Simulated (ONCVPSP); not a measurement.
# Zinc: generating and testing an ONCV potential

Do these settings give a usable potential? It is generated, then checked for transferability, scattering, ghosts and hardness.

Method: ONCVPSP 4.0.1.1 (patched build), PBE, scalar-relativistic.

## (1) Starting point

Typed settings, in words:

```json
{
  "element": "zinc (Zn, Z = 30)",
  "type": "optimised norm-conserving Vanderbilt (ONCV)",
  "frozen core": "[Ne]",
  "valence charge": "20",
  "reference configuration": "3s2 3p6 3d10 4s2",
  "partial waves": "3s+4s: rc 1.25 bohr, ncon 3, nbas 6, qcut 12.3 1/bohr, 2 projectors; 3p: rc 0.65 bohr, ncon 3, nbas 7, qcut 13.7 1/bohr, 3 projectors, debl 1.5 Ha; 3d: rc 1.50 bohr, ncon 3, nbas 8, qcut 11.5 1/bohr, 2 projectors, debl 1.1 Ha; f scattering state at 0.14 Ha: rc 1.55 bohr, ncon 4, nbas 8, qcut 7.2 1/bohr, 3 projectors, debl 3.4 Ha",
  "local potential": "polynomial inside 0.45 bohr (lpopt 5, dvloc0 0 Ha)",
  "core correction": "not asked for"
}
```

The nodes and maxima of the atom's own shells, from an earlier all-electron run, set the scale for the radii.

All-electron outer shells of the reference configuration (PBE, scalar-relativistic, ld1.x):

```csv
shell,level (eV),outermost node (bohr),outermost maximum (bohr)
2p,-1004.03,–,0.15
3s,-129.23,0.28,0.59
3p,-83.40,0.25,0.59
3d,-10.14,–,0.57
4s,-5.98,0.85,2.09
4p,-1.12,0.92,3.08
```

## (2) Generation

Contents of Zn.dat:

```
# ATOM AND REFERENCE CONFIGURATION
# atsym  z   nc   nv     iexc    psfile
  Zn 30.00    3    4        4      upf
#
#   n    l    f
    1    0    2.00
    2    0    2.00
    2    1    6.00
    3    0    2.00
    3    1    6.00
    3    2   10.00
    4    0    2.00
#
# PSEUDOPOTENTIAL AND OPTIMIZATION
# lmax
    3
#
#   l,   rc,      ep,       ncon, nbas, qcut
    0    1.25    0.00    3    6   12.30
    1    0.65    0.00    3    7   13.70
    2    1.50    0.00    3    8   11.50
    3    1.55    0.14    4    8    7.20
#
# LOCAL POTENTIAL
# lloc, lpopt,  rc(5),   dvloc0
    4    5    0.45    0.00
#
# VANDERBILT-KLEINMAN-BYLANDER PROJECTORs
# l, nproj, debl
    0    2    2.00
    1    3    1.50
    2    2    1.10
    3    3    3.40
#
# MODEL CORE CHARGE
# icmod, fcfact, rcfact
    0    0.00    0.00
#
# LOG DERIVATIVE ANALYSIS
# epsh1, epsh2, depsh
   -6.00    5.00    0.04
#
# OUTPUT GRID
# rlmax, drl
    6.00    0.01
#
# TEST CONFIGURATIONS
# ncnf
    4
# nvcnf
#   n    l    f
    4
    3    0    2.00
    3    1    6.00
    3    2   10.00
    4    0    1.00
#
    4
    3    0    2.00
    3    1    6.00
    3    2   10.00
    4    0    0.00
#
    4
    3    0    2.00
    3    1    6.00
    3    2    9.00
    4    0    0.00
#
    5
    3    0    2.00
    3    1    6.00
    3    2   10.00
    4    0    0.00
    4    1    2.00
#
```

Started as:

```sh
$ oncvpsp.x < Zn.dat > Zn.out
```

Output in Zn.out (without the consistency checks and plot data):

```text
ONCVPSP  (Optimized Norm-Conservinng Vanderbilt PSeudopotential)
scalar-relativistic version 4.0.1.1, modified

#   n    l    f        energy (Ha)
    1    0    2.00    -3.5006446E+02
    2    0    2.00    -4.2567923E+01
    2    1    6.00    -3.6897366E+01
    3    0    2.00    -4.7492011E+00
    3    1    6.00    -3.0649849E+00
    3    2   10.00    -3.7265387E-01
    4    0    2.00    -2.1971926E-01

Reference configufation results
  iterations    29
  all-electron total energy (Ha)   -1.79601874D+03

Begin loop to  construct optimized pseudo wave functions
and semi-local pseudopoentials for all angular momenta

Calculating optimized projector #   1

 for l=   0

    Fraction of norm inside rc  0.970332
    Optimizing pswf for qcut=  12.29 a_B^-1,  ecut=  75.57 Ha
    Residual kinetic energy error=  8.41D-08 Ha

    Energy error per electron        Cutoff
         Ha          eV             Ha
         0.01000     0.27211       22.27
         0.00100     0.02721       37.48
         0.00010     0.00272       46.50
         0.00001     0.00027       53.29

Calculating optimized projector #   2

 for l=   0

    Fraction of norm inside rc  0.050054
    Optimizing pswf for qcut=  12.29 a_B^-1,  ecut=  75.57 Ha
    Residual kinetic energy error=  3.18D-09 Ha

    Energy error per electron        Cutoff
         Ha          eV             Ha
         0.01000     0.27211       10.37
         0.00100     0.02721       32.30
         0.00010     0.00272       45.20
         0.00001     0.00027       54.76

WARNING wellstate: negative energy specified for n= 4 l=  1
WARNING scattering state with energy  0.25000000
WARNING will be used for the first projector

   Wellstate for l =  1  n =  4
     eigenvalue =   0.2500
     asymptotic potential =   0.7500
     half-point radius =  3.2380

   Wellstate for l =  1  n =  5
     eigenvalue =   1.7500
     asymptotic potential =   2.2500
     half-point radius =  3.0747

Calculating optimized projector #   1

 for l=   1

    Fraction of norm inside rc  0.464748
    Optimizing pswf for qcut=  13.72 a_B^-1,  ecut=  94.15 Ha
    Residual kinetic energy error=  4.20D-04 Ha

    Energy error per electron        Cutoff
         Ha          eV             Ha
         0.01000     0.27211       37.45
         0.00100     0.02721       83.03
         0.00010     0.00272      251.95
         0.00001     0.00027      527.18

Calculating optimized projector #   2

 for l=   1

    Fraction of norm inside rc  0.028513
    Optimizing pswf for qcut=  13.72 a_B^-1,  ecut=  94.15 Ha
    Residual kinetic energy error=  4.21D-05 Ha

    Energy error per electron        Cutoff
         Ha          eV             Ha
         0.01000     0.27211       27.54
         0.00100     0.02721       38.43
         0.00010     0.00272       82.72
         0.00001     0.00027      314.08

Calculating optimized projector #   3

 for l=   1

    Fraction of norm inside rc  0.026317
    Optimizing pswf for qcut=  13.72 a_B^-1,  ecut=  94.15 Ha
    Residual kinetic energy error=  5.02D-05 Ha

    Energy error per electron        Cutoff
         Ha          eV             Ha
         0.01000     0.27211       28.81
         0.00100     0.02721       39.65
         0.00010     0.00272       84.19
         0.00001     0.00027      236.95

   Wellstate for l =  2  n =  4
     eigenvalue =   0.7273
     asymptotic potential =   1.2273
     half-point radius =  3.4825

Calculating optimized projector #   1

 for l=   2

    Fraction of norm inside rc  0.875868
    Optimizing pswf for qcut=  11.50 a_B^-1,  ecut=  66.15 Ha
    Residual kinetic energy error=  6.43D-07 Ha

    Energy error per electron        Cutoff
         Ha          eV             Ha
         0.01000     0.27211       41.82
         0.00100     0.02721       49.25
         0.00010     0.00272       55.26
         0.00001     0.00027       59.87

Calculating optimized projector #   2

 for l=   2

    Fraction of norm inside rc  0.085129
    Optimizing pswf for qcut=  11.50 a_B^-1,  ecut=  66.15 Ha
    Residual kinetic energy error=  2.41D-07 Ha

    Energy error per electron        Cutoff
         Ha          eV             Ha
         0.01000     0.27211       37.62
         0.00100     0.02721       46.59
         0.00010     0.00272       53.61
         0.00001     0.00027       59.01

   Wellstate for l =  3  n =  4
     eigenvalue =   0.1400
     asymptotic potential =   0.6400
     half-point radius = 19.9373

   Wellstate for l =  3  n =  5
     eigenvalue =   3.5400
     asymptotic potential =   4.0400
     half-point radius =  2.9074

   Wellstate for l =  3  n =  6
     eigenvalue =   6.9400
     asymptotic potential =   7.4400
     half-point radius =  2.6747

Calculating optimized projector #   1

 for l=   3

    Fraction of norm inside rc  0.000012
    Optimizing pswf for qcut=   7.19 a_B^-1,  ecut=  25.86 Ha
    Residual kinetic energy error=  3.32D-09 Ha

    Energy error per electron        Cutoff
         Ha          eV             Ha
         0.01000     0.27211        0.24
         0.00100     0.02721        0.44
         0.00010     0.00272        1.00
         0.00001     0.00027        2.62

Calculating optimized projector #   2

 for l=   3

    Fraction of norm inside rc  0.224573
    Optimizing pswf for qcut=   7.19 a_B^-1,  ecut=  25.86 Ha
    Residual kinetic energy error=  1.63D-03 Ha

    Energy error per electron        Cutoff
         Ha          eV             Ha
         0.01000     0.27211       19.96
         0.00100     0.02721       27.36
         0.00010     0.00272       60.22
         0.00001     0.00027      127.46

Calculating optimized projector #   3

 for l=   3

    Fraction of norm inside rc  0.172904
    Optimizing pswf for qcut=   7.19 a_B^-1,  ecut=  25.86 Ha
    Residual kinetic energy error=  2.87D-02 Ha

    Energy error per electron        Cutoff
         Ha          eV             Ha
         0.01000     0.27211       29.58
         0.00100     0.02721       45.12
         0.00010     0.00272      114.65
         0.00001     0.00027      175.45

Construct Vanderbilt / Kleinmman-Bylander projectors

B matrix Hermiticity error, ll=   0
   1   2    5.5027E-04

  Orthonormal projector coefficients  3.5899E+01  3.1772E+00

B matrix Hermiticity error, ll=   1
   1   2    4.5576E-04
   1   3   -6.7090E-04
   2   3    5.8428E-05

  Orthonormal projector coefficients -6.6354E+02  2.6458E+01  2.9250E+00

B matrix Hermiticity error, ll=   2
   1   2    1.2986E-04

  Orthonormal projector coefficients -1.2486E+01 -4.2952E+00

B matrix Hermiticity error, ll=   3
   1   2    8.9915E-07
   1   3   -1.6256E-06
   2   3    2.1623E-04

  Orthonormal projector coefficients  9.9044E+00 -8.1936E+00 -3.1837E+00

Pseudoatom total energy -217.638811

Diagnostic tests using Vanderbilt-Kleinman-Bylander pseudopotentials
  1 or more projectors used as specified by nproj input data

   l    rcore       rmatch      e in        delta e   norm test  slope test

   0   1.2538875   1.2919582  -4.7492011   0.0000063   1.0002502   1.0002213
   0   1.2538875   1.2919582  -0.2197193   0.0000056   1.0000430   1.0000313

   1   0.6532489   0.6730829  -3.0649849   0.0000315   1.0002341   1.0005288
   1   0.6532489   0.6730829   0.2500000   0.0005216   1.0006406   1.0006406
   1   0.6532489   0.6730829   1.7500000   0.0005337   1.0007332   1.0007332

   2   1.5003687   1.5459231  -0.3726539  -0.0000093   1.0001369   1.0001405
   2   1.5003687   1.5459231   0.7273461  -0.0000056   1.0002825   1.0002825

   3   1.5551986   1.6024178   0.1400000   0.0000183   1.0000470   1.0000470
   3   1.5551986   1.6024178   3.5400000   0.0000650   1.0001358   1.0001358
   3   1.5551986   1.6024178   6.9400000   0.0000164   1.0002554   1.0002554

 Testing for bound ghosts
   n   l    E NL Schr. Eq   E Basis Diag.   E Cutoff

   1   0       -4.749195       -4.748661     81.96
   2   0       -0.219714       -0.087340     81.96

       1                     -258.792423    706.41  WARNING - GHOST(-)
   2   1       -3.064953       -3.042064    706.41

   3   2       -0.372663       -0.371794    153.30

 Testing for highly-localized positive-energy ghosts
       l    <radius>/rc     E Basis Diag.   E Cutoff

       0        0.892780        7.978305     81.96  WARNING - GHOST(+)

Test configuration 0

   n   l     f        eae           eps        diff
   1   0  2.0000 -350.06445616
   2   0  2.0000  -42.56792348
   2   1  6.0000  -36.89736575
   3   0  2.0000   -4.74920109   -4.74919478    6.31D-06
   3   1  6.0000   -3.06498485   -3.06495338    3.15D-05
   3   2 10.0000   -0.37265387   -0.37266322   -9.35D-06
   4   0  2.0000   -0.21971926   -0.21971364    5.62D-06

    Total energies and differences
      AE_ref= -1.79601874D+03  AE_tst= -1.79601874D+03  dif=  0.00D+00
      PS_ref= -2.17638811D+02  PS_tst= -2.17638811D+02  dif=  1.34D-12
      PSP excitation error= -1.34D-12

Test configuration 1

   n   l     f        eae           eps        diff
   1   0  2.0000 -350.42135238
   2   0  2.0000  -42.91734076
   2   1  6.0000  -37.24740084
   3   0  2.0000   -5.10449800   -5.10492791   -4.30D-04
   3   1  6.0000   -3.42081080   -3.42101286   -2.02D-04
   3   2 10.0000   -0.72618666   -0.72706299   -8.76D-04
   4   0  1.0000   -0.51441851   -0.51420965    2.09D-04

    Total energies and differences
      AE_ref= -1.79601874D+03  AE_tst= -1.79565534D+03  dif=  3.63D-01
      PS_ref= -2.17638811D+02  PS_tst= -2.17275465D+02  dif=  3.63D-01
      PSP excitation error=  5.57D-05

Test configuration 2

   n   l     f        eae           eps        diff
   1   0  2.0000 -350.83756540
   2   0  2.0000  -43.32207430
   2   1  6.0000  -37.65307431
   3   0  2.0000   -5.51656336   -5.51800377   -1.44D-03
   3   1  6.0000   -3.83325218   -3.83414517   -8.93D-04
   3   2 10.0000   -1.13393886   -1.13623243   -2.29D-03

    Total energies and differences
      AE_ref= -1.79601874D+03  AE_tst= -1.79497759D+03  dif=  1.04D+00
      PS_ref= -2.17638811D+02  PS_tst= -2.16598000D+02  dif=  1.04D+00
      PSP excitation error=  3.43D-04

Test configuration 3

   n   l     f        eae           eps        diff
   1   0  2.0000 -351.62881192
   2   0  2.0000  -44.13272502
   2   1  6.0000  -38.46184034
   3   0  2.0000   -6.28704514   -6.28669353    3.52D-04
   3   1  6.0000   -4.59603184   -4.59538346    6.48D-04
   3   2  9.0000   -1.86385530   -1.85854538    5.31D-03

    Total energies and differences
      AE_ref= -1.79601874D+03  AE_tst= -1.79348800D+03  dif=  2.53D+00
      PS_ref= -2.17638811D+02  PS_tst= -2.15108856D+02  dif=  2.53D+00
      PSP excitation error=  7.86D-04

Test configuration 4

   n   l     f        eae           eps        diff
   1   0  2.0000 -350.21604895
   2   0  2.0000  -42.71095893
   2   1  6.0000  -37.04090446
   3   0  2.0000   -4.90057080   -4.90125833   -6.88D-04
   3   1  6.0000   -3.21675514   -3.21730789   -5.53D-04
   3   2 10.0000   -0.52061130   -0.52186008   -1.25D-03
   4   1  2.0000   -0.10519490   -0.10515793    3.70D-05

    Total energies and differences
      AE_ref= -1.79601874D+03  AE_tst= -1.79563073D+03  dif=  3.88D-01
      PS_ref= -2.17638811D+02  PS_tst= -2.17250871D+02  dif=  3.88D-01
      PSP excitation error=  7.69D-05
```

Run time: 8.3 s. Hardware: 1 thread of Neoverse-N1, shared host.

The projector energies used in the p channel were -3.065, 0.250, 1.750 Ha; the program set a typed value aside.

Partial waves on a coarse radial grid (AE all-electron, PS pseudo):

```
r (bohr)    3s AE   3s PS
   0.078  -0.1802  0.2475
   0.155  -0.7246  0.4837
   0.232  -0.3699  0.7029
   0.310   0.2799  0.8976
   0.388   0.8360  1.0542
   0.465   1.1803  1.1619
   0.542   1.3332  1.2171
   0.620   1.3458  1.2189
   0.698   1.2691  1.1711
   0.775   1.1472  1.0856
   0.852   1.0070  0.9747
   0.930   0.8638  0.8501
   1.008   0.7293  0.7249
   1.085   0.6099  0.6089
   1.162   0.5054  0.5053
   1.240   0.4148  0.4147
   1.318   0.3385  0.3384
   1.395   0.2756  0.2756
   1.472   0.2237  0.2236
   1.550   0.1804  0.1803
   1.628   0.1451  0.1451
   1.705   0.1168  0.1167
   1.782   0.0938  0.0938
   1.860   0.0750  0.0750
   1.938   0.0599  0.0599
   2.015   0.0479  0.0479
```

## (3) The configuration tests of the same run

Excitation and ionisation energies from 3s2 3p6 3d10 4s2, with the error of the potential.

```tsv
valence configuration	charge	ΔE all-electron (eV)	error AE − PS (meV)
3s2 3p6 3d10 4s1	+1	9.889	+1.5
3s2 3p6 3d10 4s0	+2	28.331	+9.3
3s2 3p6 3d9 4s0	+3	68.865	+21
3s2 3p6 3d10 4s0 4p2	0	10.558	+2.1
```

## (4) Does it scatter like the atom?

Taken from the files of the generation run. The phase is arctan(r·R′/R) of the radial function R, unwrapped, with energies in Ha. A pole is an energy at which the radial function vanishes at the test radius. The pseudo phase is shifted by a multiple of π to meet the all-electron one at the reference energy. Levels narrower than the energy grid can be missing from the poles. The last column is the largest difference on the grid between −0.5 and +0.5 Ha.

| channel | radius (bohr) | reference (Ha) | poles AE | poles PS | window around the reference with phases within 0.05 rad (Ha) | largest difference near zero (rad) |
| --- | --- | --- | --- | --- | --- | --- |
| s | 1.27 | -0.22 | -4.32 | -4.32 | the whole range | 0.000 |
| p | 0.66 | -3.06 | none | none | the whole range | 0.000 |
| d | 1.52 | -0.37 | 0.01 | 0.01 | the whole range | 0.000 |
| f | 1.57 | 0.14 | none | none | the whole range | 0.000 |

Phases (rad) along the scan:

```
E (Ha)    s AE    s PS    d AE    d PS
 -5.96   0.909   0.908   1.341   1.340
 -5.40   0.140   0.140   1.327   1.326
 -4.84  -1.253  -1.253   1.310   1.309
 -4.28  -1.585  -1.585   1.289   1.288
 -3.72  -1.710  -1.710   1.262   1.262
 -3.16  -1.788  -1.788   1.226   1.226
 -2.60  -1.853  -1.853   1.175   1.175
 -2.04  -1.918  -1.918   1.092   1.091
 -1.48  -1.993  -1.993   0.919   0.918
 -0.92  -2.088  -2.088   0.306   0.305
 -0.36  -2.221  -2.221  -1.211  -1.211
  0.20  -2.420  -2.420  -1.669  -1.670
  0.76  -2.730  -2.730  -1.889  -1.889
  1.32  -3.168  -3.169  -2.126  -2.127
  1.88  -3.620  -3.623  -2.542  -2.549
  2.44  -3.953  -3.957  -3.299  -3.328
  3.00  -4.166  -4.170  -3.949  -3.983
  3.56  -4.303  -4.309  -4.261  -4.294
  4.12  -4.398  -4.404  -4.421  -4.454
  4.68  -4.465  -4.473  -4.517  -4.554
```

## (5) Plane-wave cutoff and ghosts

Read off the output, the cutoffs (Ha) at which the residual kinetic energy of the hardest occupied pseudo-wave falls to 1 and 0.1 mHa per electron: 83 Ha and 252 Ha.

The program's own ghost test: GHOST(-) flagged for p at -7042.1 eV; GHOST(+) flagged for s at 217.1 eV.

Cutoff (Ha) at which the first wave of each channel reaches a given error (Ha per electron):

```
  error     s      p     d    f
1.0e-02  22.3   37.5  41.8  0.2
3.2e-03  31.6   67.1  45.8  0.3
1.0e-03  37.5   83.0  49.3  0.4
3.2e-04  42.3  100.7  52.3  0.7
1.0e-04  46.5  252.0  55.3  1.0
3.2e-05  50.2  382.1  57.5  1.6
1.0e-05  53.3  527.2  59.9  2.6
```

## (6) Results

| quantity | value |
| --- | --- |
| cutoffs for 1 and 0.1 mHa per electron, occupied waves | 83 Ha and 252 Ha |
| bound ghosts | p at -7042.10 eV |
| GHOST(+) flags | s at 217 eV |
| largest test error (AE − PS) | +21 meV, for 3s2 3p6 3d9 4s0 |
| largest phase difference near zero energy, channels read | 0.000 rad |
| projector energies reset by the program | p: -3.065, 0.250, 1.750 Ha |

**Reading.** A bound ghost (p) makes it unfit for use: electrons can fall into a state that the atom doesn't have. The worst unpolarised test, 3s2 3p6 3d9 4s0, is off by 21 meV on 68.9 eV; by total energies transferability rates as good. Atomic tests can pass in spite of a ghost, since they solve only for the levels asked. By its cutoff, 83 Ha for the looser tolerance, it is very hard. The tighter tolerance needs 252 Ha, and converged work needs a cutoff nearer that. At the looser tolerance the 3p wave is the slowest; 3d needs 49 Ha. Near zero energy the phases of the channels with partial waves agree within 0.001 rad. The program also flags highly localised states, GHOST(+) (s). These are tests on the free atom; a crystal test is still owed.
